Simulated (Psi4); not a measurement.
# CAM-B3LYP/def2-SVP run of BSiH4O2F (SMILES OB(F)O[SiH3])

What is the energy change on altering one bond length of BSiH4O2F at CAM-B3LYP/def2-SVP? 

The results are computed with Psi4 1.11.

### 1 Starting point

The species is BSiH4O2F (9 atoms), meant as a singlet with charge 0. As SMILES, `OB(F)O[SiH3]`. Geometry: relaxed at PBE0-D4/def2-TZVP. This is one conformer, not always the lowest.

Bond lengths: O1–B2 1.359 Å, B2–F3 1.334 Å, B2–O4 1.348 Å, O4–Si5 1.655 Å, O1–H6 0.960 Å, Si5–H7 1.480 Å, Si5–H8 1.484 Å, Si5–H9 1.484 Å. Some angles: O1–B2–F3 120.0°, O1–B2–O4 121.1°, F3–B2–O4 118.9°, B2–O4–Si5 131.9°, B2–O1–H6 113.4°, O4–Si5–H7 106.4°, O4–Si5–H8 110.2°, O4–Si5–H9 110.2°, H7–Si5–H8 110.1°, H7–Si5–H9 110.1°.

### 2 A single-point energy at CAM-B3LYP/def2-SVP

Input file job.in:

```
memory 1600 MB

molecule {
  O     -3.05020694     1.05201053     0.74455209
  B     -0.74719771     2.18660210     0.66650640
  F     -0.52402105     4.63134079     1.24325082
  O      1.33962685     0.88231313     0.01171630
  Si     1.76538215    -2.10685566    -0.80313360
  H     -4.38888892     2.17299607     1.23606986
  H      4.50113866    -2.40732211    -1.30561178
  H      0.29196269    -2.69777302    -3.11389071
  H      0.97925608    -3.80023924     1.28841527
  units au
  symmetry c1
}

set {
  basis                def2-SVP
  reference            rks
  puream               true
  scf_type             pk
  dft_radial_points    99
  dft_spherical_points 590
}

E = energy("cam-b3lyp")
```

Started as:

```bash
$ psi4 -i job.in -o job.out -n 1
```

job.out, cut to the lines that bear on the results:

```text
[...]
  Running in c1 symmetry.
[...]
  Nuclear repulsion =  222.106224998276275
[...]
  Multiplicity = 1
[...]
  Nalpha       = 24
  Nbeta        = 24
[...]
    Number of basis functions: 94
[...]
   @RKS iter   1:  -566.62409294821703   -6.33660e-01   8.60026e-03 ADIIS/DIIS
[...]
   @RKS iter   8:  -566.86091651538584   -1.57952e-07   8.27532e-07 DIIS
[...]
    Orbital Energies [Eh]
    ---------------------
    Doubly Occupied:
       1A    -66.217869     2A    -24.757335     3A    -19.233057
       4A    -19.216049     5A     -6.927753     6A     -5.385101
       7A     -3.749274     8A     -3.746231     9A     -3.746215
      10A     -1.265935    11A     -1.113232    12A     -1.080814
      13A     -0.678382    14A     -0.641299    15A     -0.603834
      16A     -0.551847    17A     -0.541347    18A     -0.500304
      19A     -0.470572    20A     -0.461814    21A     -0.442115
      22A     -0.426012    23A     -0.392639    24A     -0.385994
[...]
  @RKS Final Energy:  -566.86091651538584
   => Energetics <=
    Nuclear Repulsion Energy =            222.1062249982762751
    One-Electron Energy =               -1225.0704304011826480
    Two-Electron Energy =                 476.5105238611000118
    DFT Exchange-Correlation Energy =     -40.4072349735793850
    Empirical Dispersion Energy =           0.0000000000000000
    VV10 Nonlocal Energy =                  0.0000000000000000
    Total Energy =                       -566.8609165153858385
[...]
 Multipole Moments:
 ------------------------------------------------------------------------------------
     Multipole            Electronic (a.u.)      Nuclear  (a.u.)        Total (a.u.)
 ------------------------------------------------------------------------------------
 L = 1.  Multiply by 2.5417464519 to convert [e a0] to [Debye]
 Dipole X            :         -1.8198497            1.2854045           -0.5344452
 Dipole Y            :          7.3866164           -7.5942871           -0.2076707
 Dipole Z            :          2.1348904           -2.1025089            0.0323816
 Magnitude           :                                                    0.5742886
[...]
```

Run time: 15 s. Hardware: 1 thread of INTEL XEON PLATINUM 8581C at 2.10GHz (Emerald Rapids), shared host; peak memory 0.98 GiB.

### 3 The distorted shape, same level

Input file input.in:

```
memory 1600 MB

molecule {
  0 1
  O     -4.41804929     1.20223998     0.99578551
  B     -2.11504006     2.33683155     0.91773982
  F     -1.89186340     4.78157023     1.49448424
  O     -0.02821550     1.03254258     0.26294972
  Si     0.39753980    -1.95662621    -0.55190018
  H     -5.75673127     2.32322552     1.48730328
  H      4.50113866    -2.40732211    -1.30561178
  H     -1.07587966    -2.54754357    -2.86265729
  H     -0.38858627    -3.65000979     1.53964869
  units au
  symmetry c1
}

set basis def2-SVP
set puream true
set scf_type pk
set dft_radial_points 99
set dft_spherical_points 590

result, w = energy("cam-b3lyp", return_wfn=True)
```

Started as:

```bash
$ psi4 -n 1 input.in input.out
```

input.out, cut to the lines that bear on the results:

```text
[...]
  Running in c1 symmetry.
[...]
  Nuclear repulsion =  219.684446693999547
[...]
  Multiplicity = 1
[...]
  Nalpha       = 24
  Nbeta        = 24
[...]
    Number of basis functions: 94
[...]
   @RKS iter   1:  -566.54426990347929   -7.16202e-01   8.62380e-03 ADIIS/DIIS
[...]
   @RKS iter   8:  -566.78478107004685   -1.88074e-07   8.24926e-07 DIIS
[...]
    Orbital Energies [Eh]
    ---------------------
    Doubly Occupied:
       1A    -66.258999     2A    -24.763761     3A    -19.240610
       4A    -19.229571     5A     -6.937625     6A     -5.420106
       7A     -3.784065     8A     -3.782803     9A     -3.780694
      10A     -1.272318    11A     -1.122044    12A     -1.092169
      13A     -0.685006    14A     -0.648751    15A     -0.608653
      16A     -0.556056    17A     -0.548854    18A     -0.508930
      19A     -0.481502    20A     -0.458929    21A     -0.444371
      22A     -0.434919    23A     -0.399046    24A     -0.335285
[...]
  @RKS Final Energy:  -566.78478107004685
   => Energetics <=
    Nuclear Repulsion Energy =            219.6844466939995471
    One-Electron Energy =               -1219.6163430449751104
    Two-Electron Energy =                 473.4588487023472680
    DFT Exchange-Correlation Energy =     -40.3117334214186371
    Empirical Dispersion Energy =           0.0000000000000000
    VV10 Nonlocal Energy =                  0.0000000000000000
    Total Energy =                       -566.7847810700468472
[...]
 Multipole Moments:
 ------------------------------------------------------------------------------------
     Multipole            Electronic (a.u.)      Nuclear  (a.u.)        Total (a.u.)
 ------------------------------------------------------------------------------------
 L = 1.  Multiply by 2.5417464519 to convert [e a0] to [Debye]
 Dipole X            :         -2.9860468            1.9493517           -1.0366951
 Dipole Y            :          7.5409186           -7.6672081           -0.1262895
 Dipole Z            :          2.3556655           -2.2244569            0.1312086
 Magnitude           :                                                    1.0525690
[...]
```

It took 14 s on 1 thread of INTEL XEON PLATINUM 8581C at 2.10GHz (Emerald Rapids), shared host; peak memory 0.97 GiB.

### 4 Results

At CAM-B3LYP/def2-SVP:

| quantity | value |
| --- | --- |
| first shape: total energy | -566.86092 Eh |
| first shape: dipole moment | 1.46 D |
| first shape: HOMO energy | -10.50 eV |
| first shape: LUMO energy | 1.73 eV |
| first shape: HOMO–LUMO gap | 12.23 eV |
| distorted shape: total energy | -566.78478 Eh |
| distorted shape: dipole moment | 2.68 D |
| distorted shape: HOMO energy | -9.12 eV |
| distorted shape: LUMO energy | 0.02 eV |
| distorted shape: HOMO–LUMO gap | 9.15 eV |
| energy change with the Si5–H7 bond stretched from 1.480 to 2.221 Å | 2.072 eV |

**Reading.** With the Si5–H7 bond stretched from 1.480 to 2.221 Å the energy rises by 2.07 eV (200 kJ/mol). The first shape isn't relaxed at this level, so the change isn't measured from a minimum.
